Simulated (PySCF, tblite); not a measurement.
# C₆H₆FN: changes of charge

What do calculations give for the changes of charge of C₆H₆FN (`Nc1cccc(F)c1`)?

Computed with tblite 0.8.0 and PySCF 2.14.0 and routines of our own; the level stands in each step. Atoms count from 0.

### 1 The starting structure

14 atoms, charge 0, multiplicity 1; geometry from: start built from the parent or by distance geometry.

### 2 Geometry optimisation with GFN2-xTB

Job settings and geometry (Å):

```
{"job": {"kind": "relax", "xc": "GFN2-xTB", "basis": "xTB"}, "charge": 0, "multiplicity": 1}
N      2.316200    -0.182600     0.049300
C      0.861100    -0.024600    -0.004000
C      0.319200     1.214000    -0.050400
C     -1.076500     1.331800    -0.106400
C     -1.837500     0.162500    -0.033600
C     -1.262600    -1.104300     0.019900
F     -2.034700    -2.211600     0.056400
C      0.145100    -1.191000     0.066200
H      2.899000     0.523800    -0.449200
H      2.704400    -0.988200     0.588300
H      0.858900     2.115300    -0.093000
H     -1.580800     2.289900    -0.143700
H     -2.926400     0.234600    -0.053100
H      0.613300    -2.170500     0.109000
```

Started as:

```
> OMP_NUM_THREADS=1 python redox_run.py task.json out
```

This one command runs all jobs of the session in turn.

The program printed:

```text
step      E/eV     max force
  0    -640.19103    4.738
  1    -640.50613    1.675
  2    -640.58212    0.541
  3    -640.60928    0.470
  4    -640.62503    0.340
  5    -640.63486    0.325
  6    -640.64212    0.281
  7    -640.65468    0.331
  8    -640.66992    0.456
  9    -640.68533    0.400
 10    -640.69898    0.284
 11    -640.71002    0.244
 12    -640.72387    0.376
 13    -640.74380    0.423
 14    -640.75803    0.355
 15    -640.75647    0.702
 16    -640.76577    0.159
 17    -640.76722    0.145
 18    -640.77214    0.115
 19    -640.77323    0.103
 20    -640.77475    0.070
 21    -640.77552    0.067
 22    -640.77635    0.072
 23    -640.77699    0.072
 24    -640.77780    0.078
 25    -640.77861    0.064
 26    -640.77924    0.056
 27    -640.77962    0.043
 28    -640.77992    0.047
 29    -640.78021    0.045
 30    -640.78046    0.053
 31    -640.78063    0.029
 32    -640.78074    0.032
 33    -640.78085    0.032
 34    -640.78096    0.034
 35    -640.78106    0.027
 36    -640.78116    0.035
 37    -640.78130    0.040
 38    -640.78145    0.033
 39    -640.78157    0.027
 40    -640.78164    0.018
 41    -640.78169    0.019
 42    -640.78171    0.014
 43    -640.78173    0.010
```

Step by step: (not every step is listed)

```csv
step,energy from step 0 (eV),largest force (eV/Å)
0,0.0000,4.7377
1,-0.3151,1.6754
2,-0.3911,0.5409
3,-0.4183,0.4702
4,-0.4340,0.3404
5,-0.4438,0.3252
6,-0.4511,0.2808
7,-0.4637,0.3312
8,-0.4789,0.4558
11,-0.5190,0.2439
14,-0.5670,0.3549
17,-0.5762,0.1454
20,-0.5837,0.0703
23,-0.5860,0.0716
26,-0.5882,0.0564
29,-0.5892,0.0449
32,-0.5897,0.0324
35,-0.5900,0.0270
38,-0.5904,0.0330
39,-0.5905,0.0268
40,-0.5906,0.0178
41,-0.5907,0.0189
42,-0.5907,0.0145
43,-0.5907,0.0097
```

Close pairs (by a distance rule), those that changed most:

```csv
bond,before (Å),after (Å),change (Å)
N0–C1,1.465,1.375,-0.090
C1–C2,1.353,1.397,+0.045
N0–H9,1.044,1.006,-0.038
N0–H8,1.043,1.006,-0.036
C5–C7,1.411,1.379,-0.032
C2–H10,1.051,1.080,+0.029
C1–C7,1.370,1.395,+0.025
C2–C3,1.402,1.380,-0.022
```

The next job starts from the end point, and lists it.

### 3 Infrared spectrum with GFN2-xTB

Job settings and geometry (Å):

```
{"job": {"kind": "ir", "xc": "GFN2-xTB", "basis": "xTB"}, "charge": 0, "multiplicity": 1}
N      2.289233    -0.148756     0.188819
C      0.923712    -0.051258     0.059345
C      0.303321     1.194482    -0.066557
C     -1.072096     1.294102    -0.125001
C     -1.870622     0.163794    -0.061915
C     -1.244506    -1.062486     0.061273
F     -1.999915    -2.183197     0.119364
C      0.126842    -1.194971     0.119799
H      2.835081     0.639746    -0.115690
H      2.701350    -1.050004     0.014788
H      0.913354     2.084339    -0.116890
H     -1.532255     2.265381    -0.226188
H     -2.945253     0.222045    -0.108972
H      0.570399    -2.174162     0.213492
```

The program printed:

```text
mode    cm-1     km/mol
  1     209.0      1.23
  2     221.0      2.22
  3     301.2      2.13
  4     378.4     14.13
  5     419.4      5.66
  6     435.8      4.03
  7     479.3     88.72
  8     490.5    222.35
  9     517.9     68.94
 10     571.2      2.50
 11     645.2      5.95
 12     737.8     11.82
 13     783.5     66.98
 14     849.6      2.83
 15     864.9      0.62
 16     918.5      0.00
 17     974.6     36.70
 18     988.8      2.90
 19    1034.3     25.89
 20    1116.2      1.34
 21    1153.7    100.95
 22    1185.7     15.87
 23    1257.8     11.64
 24    1324.3     50.94
 25    1344.1     20.96
 26    1455.1     11.94
 27    1475.4     23.12
 28    1513.8    145.14
 29    1584.6     59.86
 30    1618.8    242.26
 31    3080.4     19.46
 32    3093.6     44.35
 33    3101.3     18.49
 34    3121.6     16.17
 35    3470.8      5.17
 36    3526.2      1.55
ZPE 276.600  H(298)-E 296.951  G(298)-E 196.245 kJ/mol  S 337.77 J/(mol K)
```

The strongest bands and the atoms that carry them (share of the mass-weighted mode):

```csv
cm⁻¹,km/mol,atoms
479,88.7,"F6 20 %, N0 16 %, C2 14 %, C3 10 %"
490,222.3,"H9 25 %, H8 21 %, N0 15 %, F6 15 %"
518,68.9,"N0 18 %, C1 15 %, C7 13 %, H8 12 %"
784,67.0,"H12 26 %, H10 24 %, H11 13 %, H13 12 %"
1154,101.0,"H13 40 %, C5 18 %, H10 16 %"
1514,145.1,"H8 20 %, H9 20 %, C1 17 %, N0 17 %"
1585,59.9,"C4 29 %, C1 25 %, C5 13 %, C7 10 %"
1619,242.3,"C7 21 %, C2 21 %, C5 19 %, C3 17 %"
```

### 4 Relaxing the molecule at PBE0-D3(BJ)/def2-SVP

The job, as its differences from that of step 3:

```diff
@@ -1,2 +1,2 @@
-{"job": {"kind": "ir", "xc": "GFN2-xTB", "basis": "xTB"}, "charge": 0, "multiplicity": 1}
+{"job": {"xc": "PBE0", "basis": "def2-SVP", "d3": "d3bj", "grid": 1, "kind": "geom"}, "charge": 0, "multiplicity": 1}
 N      2.289233    -0.148756     0.188819
```

The program printed:

```text
step   0  E = -386.14405478  max force = 0.015596
step   1  E = -386.14534709  max force = 0.002290
step   2  E = -386.14537005  max force = 0.000265
step   3  E = -386.14537350  max force = 0.000445
optimisation converged
```

It took 31 s on 1 thread of Arm Neoverse V1, shared host; peak memory 0.62 GiB.

Relaxation path:

```csv
step,energy from step 0 (eV),largest force component (eV/Å)
0,0.0000,0.8020
1,-0.0352,0.1178
2,-0.0358,0.0136
3,-0.0359,0.0229
```

Close pairs (by a distance rule), those that changed most:

```csv
bond,before (Å),after (Å),change (Å)
C5–F6,1.353,1.335,-0.018
C3–H11,1.080,1.093,+0.013
C4–H12,1.077,1.090,+0.013
C2–H10,1.080,1.093,+0.013
C7–H13,1.079,1.092,+0.013
C1–C2,1.397,1.408,+0.010
C2–C3,1.380,1.390,+0.010
C1–C7,1.395,1.405,+0.010
```

The end geometry stands in the next job.

```csv
at the end point,value
point group (found at 0.08 Å tolerance),C1
"rotational constants (GHz, main isotopes)","3.733, 1.796, 1.213"
dipole moment (D),2.89
```

### 5 Harmonic vibrations (C6H6FN): PBE0-D3(BJ)/def2-SVP

Job settings and geometry (Å):

```
{"job": {"xc": "PBE0", "basis": "def2-SVP", "d3": "d3bj", "grid": 2, "kind": "hessian"}, "charge": 0, "multiplicity": 1}
N      2.305767    -0.135441     0.155150
C      0.935268    -0.044723     0.059987
C      0.301859     1.204301    -0.081804
C     -1.084928     1.288228    -0.131348
C     -1.886586     0.150487    -0.042152
C     -1.245685    -1.074233     0.099807
F     -1.980581    -2.184797     0.189670
C      0.134861    -1.195951     0.150678
H      2.839885     0.646872    -0.197019
H      2.721393    -1.035583    -0.040574
H      0.908924     2.110371    -0.148311
H     -1.555591     2.267846    -0.243058
H     -2.975130     0.195889    -0.079915
H      0.575973    -2.187825     0.265747
```

The program printed:

```text
coarse grid: 12384 points
cycle   1  E = -386.0323368309  dE =  1.339e+00  |g| = 5.390e-01  |ddm| = 4.660e+00
cycle   2  E = -386.0157891768  dE =  1.655e-02  |g| = 6.334e-01  |ddm| = 1.231e+00
cycle   3  E = -386.0925346923  dE = -7.675e-02  |g| = 8.839e-02  |ddm| = 6.212e-01
cycle   4  E = -386.0942970419  dE = -1.762e-03  |g| = 3.424e-02  |ddm| = 1.393e-01
cycle   5  E = -386.0945967947  dE = -2.998e-04  |g| = 1.036e-02  |ddm| = 4.867e-02
cycle   6  E = -386.0946231760  dE = -2.638e-05  |g| = 2.517e-03  |ddm| = 1.557e-02
cycle   7  E = -386.0946247121  dE = -1.536e-06  |g| = 7.307e-04  |ddm| = 3.695e-03
final grid: 122080 points
cycle   8  E = -386.1453966739  dE = -2.851e-05  |g| = 8.140e-03  |ddm| = 3.568e-02
cycle   9  E = -386.1453886348  dE =  8.039e-06  |g| = 1.048e-02  |ddm| = 2.019e-02
cycle  10  E = -386.1454122590  dE = -2.362e-05  |g| = 1.273e-03  |ddm| = 1.206e-02
cycle  11  E = -386.1454126203  dE = -3.614e-07  |g| = 2.518e-04  |ddm| = 1.769e-03
cycle  12  E = -386.1454126333  dE = -1.301e-08  |g| = 1.363e-04  |ddm| = 4.149e-04
cycle  13  E = -386.1454126379  dE = -4.580e-09  |g| = 1.658e-05  |ddm| = 1.597e-04
cycle  14  E = -386.1454126380  dE = -6.014e-11  |g| = 7.240e-06  |ddm| = 2.613e-05
converged SCF energy = -386.1454126380

mode    cm-1
  1     221.5
  2     242.2
  3     323.2
  4     350.8
  5     443.5
  6     469.7
  7     474.2
  8     523.5
  9     543.5
 10     640.7
 11     699.8
 12     764.3
 13     777.3
 14     852.7
 15     872.4
 16     986.3
 17     987.1
 18    1016.4
 19    1074.5
 20    1109.3
 21    1163.6
 22    1217.4
 23    1302.8
 24    1380.1
 25    1414.6
 26    1528.0
 27    1552.7
 28    1633.0
 29    1677.5
 30    1715.2
 31    3203.6
 32    3221.0
 33    3225.1
 34    3248.3
 35    3628.8
 36    3743.5
ZPE 288.469  H(298)-E 308.179  G(298)-E 208.555 kJ/mol  S 334.14 J/(mol K)
```

It took 7.3 min on 1 thread of Arm Neoverse V1, shared host; peak memory 2 GiB.

Zero-point energy 288.47 kJ/mol (xTB gave 276.60).

### 6 Single point (C₆H₆FN): wB97X-D3(BJ)/ma-def2-TZVP

Geometry: PBE0-D3(BJ)/def2-SVP.

The job, as its differences from that of step 5:

```diff
@@ -1,2 +1,2 @@
-{"job": {"xc": "PBE0", "basis": "def2-SVP", "d3": "d3bj", "grid": 2, "kind": "hessian"}, "charge": 0, "multiplicity": 1}
+{"job": {"kind": "sp", "xc": "wB97X", "basis": "ma-def2-TZVP", "d3": "d3bj", "grid": 2}, "charge": 0, "multiplicity": 1}
 N      2.305767    -0.135441     0.155150
```

The program printed:

```text
coarse grid: 12384 points
cycle   1  E = -387.0830887460  dE =  1.806e+00  |g| = 5.531e-01  |ddm| = 4.430e+00
cycle   2  E = -387.1090352339  dE = -2.595e-02  |g| = 5.146e-01  |ddm| = 1.317e+00
cycle   3  E = -387.1474087619  dE = -3.837e-02  |g| = 6.848e-02  |ddm| = 3.844e-01
cycle   4  E = -387.1482415819  dE = -8.328e-04  |g| = 2.804e-02  |ddm| = 1.496e-01
cycle   5  E = -387.1484134855  dE = -1.719e-04  |g| = 6.242e-03  |ddm| = 5.010e-02
cycle   6  E = -387.1484231123  dE = -9.627e-06  |g| = 1.498e-03  |ddm| = 1.546e-02
final grid: 122080 points
cycle   7  E = -387.1284373481  dE = -6.630e-05  |g| = 4.634e-03  |ddm| = 1.346e-01
cycle   8  E = -387.1284383208  dE = -9.727e-07  |g| = 4.211e-03  |ddm| = 1.273e-02
cycle   9  E = -387.1284407669  dE = -2.446e-06  |g| = 5.205e-04  |ddm| = 2.744e-03
cycle  10  E = -387.1284408204  dE = -5.350e-08  |g| = 2.112e-04  |ddm| = 1.305e-03
cycle  11  E = -387.1284408328  dE = -1.249e-08  |g| = 3.889e-05  |ddm| = 3.467e-04
cycle  12  E = -387.1284408339  dE = -1.063e-09  |g| = 2.152e-05  |ddm| = 1.888e-04
converged SCF energy = -387.1284408339
```

Run time: 27 s. Hardware: 1 thread of Arm Neoverse V1, shared host; peak memory 1.5 GiB.

### 7 Single point (C6H6FN+ (doublet)): wB97X-D3(BJ)/ma-def2-TZVP

Geometry: PBE0-D3(BJ)/def2-SVP, that of another charge or spin state.

The job, as its differences from that of step 6:

```diff
@@ -1,2 +1,2 @@
-{"job": {"kind": "sp", "xc": "wB97X", "basis": "ma-def2-TZVP", "d3": "d3bj", "grid": 2}, "charge": 0, "multiplicity": 1}
+{"job": {"kind": "sp", "xc": "wB97X", "basis": "ma-def2-TZVP", "d3": "d3bj", "grid": 2}, "charge": 1, "multiplicity": 2}
 N      2.305767    -0.135441     0.155150
```

The program printed:

```text
final grid: 122080 points
cycle   1  E = -386.8163664401  dE = -2.058e-02  |g| = 1.740e-01  |ddm| = 5.325e-01
cycle   2  E = -386.8213851830  dE = -5.019e-03  |g| = 1.481e-01  |ddm| = 2.872e-01
cycle   3  E = -386.8302703990  dE = -8.885e-03  |g| = 2.280e-02  |ddm| = 1.297e-01
cycle   4  E = -386.8305827500  dE = -3.124e-04  |g| = 8.557e-03  |ddm| = 2.489e-02
cycle   5  E = -386.8308076190  dE = -2.249e-04  |g| = 4.498e-03  |ddm| = 3.467e-02
cycle   6  E = -386.8308712241  dE = -6.361e-05  |g| = 2.613e-03  |ddm| = 1.716e-02
cycle   7  E = -386.8309014277  dE = -3.020e-05  |g| = 1.346e-03  |ddm| = 1.384e-02
cycle   8  E = -386.8309091644  dE = -7.737e-06  |g| = 7.699e-04  |ddm| = 6.898e-03
cycle   9  E = -386.8309107270  dE = -1.563e-06  |g| = 3.344e-04  |ddm| = 2.676e-03
cycle  10  E = -386.8309110875  dE = -3.605e-07  |g| = 1.563e-04  |ddm| = 1.407e-03
cycle  11  E = -386.8309111749  dE = -8.737e-08  |g| = 8.917e-05  |ddm| = 6.244e-04
cycle  12  E = -386.8309111943  dE = -1.942e-08  |g| = 5.227e-05  |ddm| = 2.183e-04
cycle  13  E = -386.8309112088  dE = -1.450e-08  |g| = 4.050e-05  |ddm| = 2.281e-04
cycle  14  E = -386.8309112180  dE = -9.195e-09  |g| = 3.459e-05  |ddm| = 1.912e-04
converged SCF energy = -386.8309112180
```

Wall time 61 s (1 thread of Arm Neoverse V1, shared host); peak memory 1.6 GiB.

### 8 Relaxing the molecule with GFN2-xTB

This step treats C6H6FN+ (doublet), labelled `N[C]1C=C(F)C=C[CH+]1` (the label fixes atoms and charge, not where charge and spin sit).

Job settings and geometry (Å):

```
{"job": {"kind": "relax", "xc": "GFN2-xTB", "basis": "xTB"}, "charge": 1, "multiplicity": 2}
N      2.322000    -0.141600     0.149900
C      0.924500    -0.036100     0.037000
C      0.319300     1.196700    -0.078600
C     -1.087400     1.302800    -0.151900
C     -1.889800     0.146600    -0.030800
C     -1.256700    -1.076000     0.091000
F     -1.980200    -2.179000     0.178700
C      0.146300    -1.186900     0.155700
H      2.848900     0.640000    -0.198200
H      2.712000    -1.038300    -0.035300
H      0.902000     2.106400    -0.155200
H     -1.564000     2.261100    -0.243200
H     -2.986300     0.198200    -0.063300
H      0.583400    -2.189700     0.256900
```

The program printed:

```text
step      E/eV     max force
  0    -627.42083    3.536
  1    -627.63755    1.786
  2    -627.69679    0.970
  3    -627.72700    0.821
  4    -627.76833    0.515
  5    -627.78184    0.437
  6    -627.78832    0.287
  7    -627.79216    0.188
  8    -627.79384    0.117
  9    -627.79457    0.093
 10    -627.79520    0.101
 11    -627.79593    0.080
 12    -627.79655    0.057
 13    -627.79698    0.050
 14    -627.79735    0.047
 15    -627.79782    0.064
 16    -627.79835    0.065
 17    -627.79878    0.051
 18    -627.79905    0.038
 19    -627.79923    0.039
 20    -627.79937    0.032
 21    -627.79950    0.035
 22    -627.79963    0.047
 23    -627.79977    0.048
 24    -627.79993    0.038
 25    -627.80007    0.025
 26    -627.80019    0.024
 27    -627.80028    0.026
 28    -627.80036    0.027
 29    -627.80045    0.027
 30    -627.80054    0.024
 31    -627.80060    0.022
 32    -627.80066    0.026
 33    -627.80072    0.022
 34    -627.80079    0.025
 35    -627.80084    0.018
 36    -627.80087    0.013
 37    -627.80089    0.013
 38    -627.80090    0.010
 39    -627.80092    0.013
 40    -627.80093    0.008
```

The steps of the relaxation: (not every step is listed)

```csv
step,energy from step 0 (eV),largest force (eV/Å)
0,0.0000,3.5357
1,-0.2167,1.7857
2,-0.2760,0.9701
3,-0.3062,0.8205
4,-0.3475,0.5153
5,-0.3610,0.4365
6,-0.3675,0.2868
7,-0.3713,0.1880
8,-0.3730,0.1173
10,-0.3744,0.1010
12,-0.3757,0.0570
14,-0.3765,0.0467
16,-0.3775,0.0654
18,-0.3782,0.0377
20,-0.3785,0.0322
22,-0.3788,0.0471
24,-0.3791,0.0383
26,-0.3794,0.0238
28,-0.3795,0.0269
30,-0.3797,0.0239
32,-0.3798,0.0256
34,-0.3800,0.0251
35,-0.3800,0.0183
36,-0.3800,0.0135
37,-0.3801,0.0127
38,-0.3801,0.0104
39,-0.3801,0.0126
40,-0.3801,0.0080
```

Close pairs (by a distance rule), those that changed most:

```csv
bond,before (Å),after (Å),change (Å)
N0–C1,1.406,1.325,-0.081
C1–C2,1.378,1.435,+0.057
C2–C3,1.413,1.372,-0.041
C5–C7,1.409,1.372,-0.036
C4–C5,1.382,1.410,+0.028
C1–C7,1.394,1.419,+0.025
C7–H13,1.099,1.080,-0.019
C4–H12,1.098,1.080,-0.018
```

The final coordinates are the input of the step that follows.

### 9 Infrared spectrum with GFN2-xTB

Job settings and geometry (Å):

```
{"job": {"kind": "ir", "xc": "GFN2-xTB", "basis": "xTB"}, "charge": 1, "multiplicity": 2}
N      2.255084    -0.144248     0.006262
C      0.932270    -0.060373    -0.000426
C      0.291871     1.217765    -0.122824
C     -1.076687     1.308858    -0.132035
C     -1.861937     0.158203    -0.020501
C     -1.233175    -1.098199     0.101642
F     -1.993745    -2.170965     0.207103
C      0.133009    -1.227873     0.112073
H      2.832676     0.683396    -0.074997
H      2.720864    -1.039653     0.091066
H      0.905052     2.102257    -0.207569
H     -1.556493     2.271068    -0.226009
H     -2.941172     0.207546    -0.025738
H      0.586454    -2.203287     0.204479
```

The program printed:

```text
mode    cm-1     km/mol
  1     168.3      6.79
  2     199.0      1.23
  3     309.0      3.11
  4     366.7      0.19
  5     438.6      8.53
  6     467.8      4.29
  7     486.1      0.74
  8     504.4      3.96
  9     529.1      0.84
 10     605.4      1.39
 11     624.9    260.14
 12     734.7      7.44
 13     775.6     65.10
 14     827.4     20.98
 15     878.7      5.60
 16     924.3      1.34
 17     936.1      1.00
 18     963.9      0.59
 19     995.0     17.67
 20    1095.5      6.73
 21    1150.6     29.50
 22    1189.2     38.16
 23    1231.9     24.84
 24    1321.6     84.25
 25    1351.2      3.33
 26    1382.3      4.40
 27    1403.2     11.04
 28    1485.1    237.80
 29    1511.0    129.76
 30    1570.4     65.26
 31    3095.1      5.08
 32    3098.2     17.12
 33    3103.4      7.00
 34    3110.1     13.14
 35    3381.5    244.94
 36    3435.5     74.89
ZPE 273.052  H(298)-E 293.546  G(298)-E 190.636 kJ/mol  S 345.16 J/(mol K)
```

Which atoms move in the most intense modes:

```csv
cm⁻¹,km/mol,atoms
625,260.1,"H9 39 %, H8 35 %, N0 16 %"
776,65.1,"H10 20 %, H12 17 %, C2 15 %, H11 15 %"
1322,84.2,"C5 19 %, C1 17 %, H9 12 %, H10 12 %"
1485,237.8,"C2 20 %, C5 17 %, C3 17 %, C4 16 %"
1511,129.8,"C1 40 %, N0 28 %"
1570,65.3,"C5 27 %, C7 27 %, C2 17 %, C3 15 %"
3382,244.9,"H9 52 %, H8 44 %"
3436,74.9,"H8 50 %, H9 41 %"
```

### 10 Optimising the geometry at PBE0-D3(BJ)/def2-SVP

This step treats C6H6FN+ (doublet), labelled `N[C]1C=C(F)C=C[CH+]1` (the label fixes atoms and charge, not where charge and spin sit).

The job, as its differences from that of step 9:

```diff
@@ -1,2 +1,2 @@
-{"job": {"kind": "ir", "xc": "GFN2-xTB", "basis": "xTB"}, "charge": 1, "multiplicity": 2}
+{"job": {"xc": "PBE0", "basis": "def2-SVP", "d3": "d3bj", "grid": 1, "kind": "geom"}, "charge": 1, "multiplicity": 2}
 N      2.255084    -0.144248     0.006262
```

The program printed:

```text
step   0  E = -385.86367585  max force = 0.015255
step   1  E = -385.86462535  max force = 0.002233
step   2  E = -385.86465119  max force = 0.000304
step   3  E = -385.86465518  max force = 0.001755
step   4  E = -385.86467350  max force = 0.000803
step   5  E = -385.86467088  max force = 0.000799
step   6  E = -385.86467619  max force = 0.000073
optimisation converged
```

Wall time 91 s (1 thread of Arm Neoverse V1, shared host); peak memory 0.63 GiB.

Step by step:

```csv
step,energy from step 0 (eV),largest force component (eV/Å)
0,0.0000,0.7844
1,-0.0258,0.1148
2,-0.0265,0.0156
3,-0.0266,0.0902
4,-0.0271,0.0413
5,-0.0271,0.0411
6,-0.0272,0.0038
```

Distances of close pairs at the start and the end, largest changes first:

```csv
bond,before (Å),after (Å),change (Å)
C5–F6,1.319,1.305,-0.014
C2–H10,1.080,1.093,+0.013
C4–H12,1.080,1.093,+0.012
C3–H11,1.079,1.092,+0.012
C7–H13,1.080,1.092,+0.012
C4–C5,1.410,1.421,+0.011
C3–C4,1.398,1.403,+0.006
C1–C2,1.435,1.441,+0.006
```

The final coordinates are the input of the step that follows.

```csv
at the end point,value
point group (found at 0.08 Å tolerance),Cs
"rotational constants (GHz, main isotopes)","3.702, 1.823, 1.222"
⟨S²⟩,0.782
```

[end of part 1 of 2]
